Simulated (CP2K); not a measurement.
# C2H6ClFGe (SMILES C[C](F)(Cl)[GeH3]), run twice

Wanted: energy and gradient of C2H6ClFGe, IPEA1-xTB.

Program for the calculation: CP2K 2026.2.

3 further runs of the same task are left out: 1 that didn't finish, 2 set aside as unsound or not needed.

## 1. Starting point

C2H6ClFGe: 11 atoms, total charge 0, spin state singlet. SMILES: `C[C](F)(Cl)[GeH3]`. The shape comes from a force field and isn't a relaxed structure.

Bond lengths: C1–C2 1.494 Å, C2–F3 1.354 Å, C2–Cl4 1.760 Å, C2–Ge5 1.948 Å, C1–H6 1.187 Å, C1–H7 1.114 Å, C1–H8 1.054 Å, Ge5–H9 1.543 Å, Ge5–H10 1.590 Å, Ge5–H11 1.517 Å. Some angles: C1–C2–F3 107.0°, C1–C2–Cl4 113.3°, C1–C2–Ge5 112.1°, F3–C2–Cl4 107.2°, F3–C2–Ge5 109.6°, Cl4–C2–Ge5 107.4°, C2–C1–H6 108.1°, C2–C1–H7 111.4°, C2–C1–H8 112.0°, C2–Ge5–H9 110.2°.

## 2. First attempt

mol.inp

```
&global
  project mol
  run_type ENERGY_FORCE
  print_level MEDIUM
&end

&force_eval
  method QUICKSTEP
  &dft
    charge 0
    multiplicity 1
    ! Quickstep
    &qs
      method XTB
      eps_default 1.0E-10
      &xtb
        gfn_type TBLITE
        &tblite
          method IPEA1
        &end
        check_atomic_charges F
      &end
    &end
    &poisson
      periodic NONE
      poisson_solver ANALYTIC
    &end
    &scf
      scf_guess ATOMIC
      eps_scf 1.0E-06
      max_scf 150
      added_mos 8
      &diagonalization
        algorithm STANDARD
      &end
      &mixing
        method DIRECT_P_MIXING
        alpha 0.4
      &end
      &smear ON
        method FERMI_DIRAC
        electronic_temperature [K] 300
      &end
    &end
    &print
      &moments
        periodic F
        reference COM
        max_moment 1
      &end
      &mo ON
        energies T
        occupation_numbers T
        ndigits 6
        &each
          qs_scf 0
        &end
        add_last NUMERIC
      &end
      &hirshfeld OFF
      &end
    &end
  &end
  ! structure
  &subsys
    &cell
      abc [Ang] 19.9 19.9 19.6
      periodic NONE
    &end
    &coord
      C     -0.962200    -0.766600     0.712900
      C      0.173100    -0.652100    -0.251800
      F      1.167300    -1.447500     0.209800
      Cl    -0.230000    -1.208700    -1.872200
      Ge     0.819600     1.179300    -0.407300
      H     -1.843100    -0.069500     0.330300
      H     -0.684300    -0.371400     1.716500
      H     -1.330500    -1.752800     0.774000
      H     -0.316100     2.105900    -0.889500
      H      1.254900     1.688000     1.034800
      H      2.016700     1.238400    -1.336800
    &end
    &topology
      &center_coordinates
      &end
    &end
  &end
  ! extra output
  &print
    &forces ON
    &end
  &end
&end
```

On the command line:

```
$ OMP_NUM_THREADS=1 cp2k.psmp -i mol.inp -o mol.out
```

Standard output:

```text
*******************************************************************************
 *   ___                                                                       *
 *  /   \                                                                      *
 * [ABORT]                                                                     *
 *  \___/                            Unknown unit: Ang                         *
 *    |                                                                        *
 *  O/|                                                                        *
 * /| |                                                                        *
 * / \                                                   common/cp_units.F:384 *
 *******************************************************************************

 ===== Routine Calling Stack =====

            6 val_create_parsing
            5 section_vals_parse
            4 section_vals_parse
            3 section_vals_parse
            2 section_vals_parse
            1 read_input
```

Run time: 1.1 s. Hardware: 1 thread of AMD EPYC 7R43 (Zen 3), shared host; peak memory 0.16 GiB.

## 3. Diagnosis

The program refused the input.

The telling line is `\___/                            Unknown unit: Ang`. What is wrong: the input holds a word that the program doesn't know.

## 4. The mended input

calc.inp

```
&GLOBAL
    PROJECT_NAME calc
    RUN_TYPE ENERGY_FORCE
    PRINT_LEVEL MEDIUM
&END GLOBAL

&FORCE_EVAL
    METHOD QUICKSTEP
    &DFT
        &QS
            METHOD XTB
            EPS_DEFAULT 1.0E-10
            &XTB
                GFN_TYPE TBLITE
                &TBLITE
                    METHOD IPEA1
                &END TBLITE
                CHECK_ATOMIC_CHARGES F
            &END XTB
        &END QS
        &POISSON
            PERIODIC NONE
            POISSON_SOLVER ANALYTIC
        &END POISSON
        &SCF
            SCF_GUESS ATOMIC
            EPS_SCF 1.0E-06
            MAX_SCF 150
            ADDED_MOS 8
            &DIAGONALIZATION
                ALGORITHM STANDARD
            &END DIAGONALIZATION
            &MIXING
                METHOD DIRECT_P_MIXING
                ALPHA 0.4
            &END MIXING
            &SMEAR ON
                METHOD FERMI_DIRAC
                ELECTRONIC_TEMPERATURE [K] 300
            &END SMEAR
        &END SCF
        &PRINT
            &MOMENTS
                PERIODIC F
                REFERENCE COM
                MAX_MOMENT 1
            &END MOMENTS
            &MO ON
                ENERGIES T
                OCCUPATION_NUMBERS T
                NDIGITS 6
                &EACH
                    QS_SCF 0
                &END EACH
                ADD_LAST NUMERIC
            &END MO
            &HIRSHFELD OFF
            &END HIRSHFELD
        &END PRINT
    &END DFT
    &SUBSYS
        &CELL
            ABC 19.9 19.9 19.6
            PERIODIC NONE
        &END CELL
        &COORD
            C     -0.962200    -0.766600     0.712900
            C      0.173100    -0.652100    -0.251800
            F      1.167300    -1.447500     0.209800
            Cl    -0.230000    -1.208700    -1.872200
            Ge     0.819600     1.179300    -0.407300
            H     -1.843100    -0.069500     0.330300
            H     -0.684300    -0.371400     1.716500
            H     -1.330500    -1.752800     0.774000
            H     -0.316100     2.105900    -0.889500
            H      1.254900     1.688000     1.034800
            H      2.016700     1.238400    -1.336800
        &END COORD
        &TOPOLOGY
            &CENTER_COORDINATES
            &END CENTER_COORDINATES
        &END TOPOLOGY
    &END SUBSYS
    &PRINT
        &FORCES ON
        &END FORCES
    &END PRINT
&END FORCE_EVAL
```

On the command line:

```
$ OMP_NUM_THREADS=1 cp2k.psmp -i calc.inp > calc.out 2>&1
```

Standard output:

```text
CP2K| version string:                                       CP2K version 2026.2
[...]
 GLOBAL| Method name                                                        CP2K
[...]
 GLOBAL| Run type                                                   ENERGY_FORCE
[...]
                             - Atoms:                                         11
[...]
                             - Spherical basis functions:                     45
[...]
 Number of electrons:                                                         32
[...]
  *** SCF run converged in    15 steps ***
[...]
  Fermi energy:                                                -0.28650670426004
[...]
 TB_DIPOLE| Moment [Debye]         -2.09591910      -0.78035299       0.94742147
 TB_DIPOLE| Derivative [a.u.]       0.00000000       0.00000000       0.00000000
[...]
 ENERGY| Total FORCE_EVAL ( QS ) energy [hartree]            -20.240471249060729
 FORCES| Atomic forces [hartree/bohr]
 FORCES|   Atom     x               y               z               |f|
 FORCES|      1 -4.63444454E-02  6.22898844E-02 -1.11028707E-02   7.84290192E-02
 FORCES|      2  2.16119562E-03  6.20208120E-03  9.10678285E-03   1.12280930E-02
 FORCES|      3  1.12967084E-02 -8.07688008E-03 -5.45847516E-03   1.49213459E-02
 FORCES|      4  2.09152555E-03  3.90722175E-03  5.70774080E-03   7.22628299E-03
 FORCES|      5  3.88273860E-03  2.40048060E-02  1.22121547E-02   2.72110840E-02
 FORCES|      6  3.74877441E-02 -3.12146884E-02  1.64023741E-02   5.14657712E-02
 FORCES|      7  7.84641215E-04 -7.72537507E-03 -1.22783324E-02   1.45277159E-02
 FORCES|      8 -1.11118922E-02 -2.88338734E-02  5.47230310E-03   3.13817225E-02
 FORCES|      9  2.05111875E-02 -1.38751425E-02  6.42248533E-03   2.55827424E-02
 FORCES|     10 -8.85076521E-03 -9.60651459E-03 -3.53121040E-02   3.76505758E-02
 FORCES|     11 -1.19086382E-02  2.92848074E-03  8.82794143E-03   1.51104008E-02
 FORCES| Sum     2.72351586E-16 -3.56485674E-16  1.85615412E-16
 FORCES| Total atomic force                                       4.85500261E-16
[...]
```

It took 1.3 s on 1 thread of AMD EPYC 7R43 (Zen 3), shared host; peak memory 0.19 GiB.

## 5. Results

At IPEA1-xTB:

| quantity | value |
| --- | --- |
| total energy | -20.24047 Eh |
| dipole moment (from atomic charges alone) | 2.43 D |
| HOMO energy | -12.73 eV |
| LUMO energy | -6.92 eV |
| HOMO–LUMO gap | 5.81 eV |
| largest force on an atom | 4.033 eV/Å |

The dipole comes from point charges on the atoms alone, without atomic dipoles, so it is partial. The largest force is 4.03 eV/Å: the shape isn't a stationary point for this species at this level.
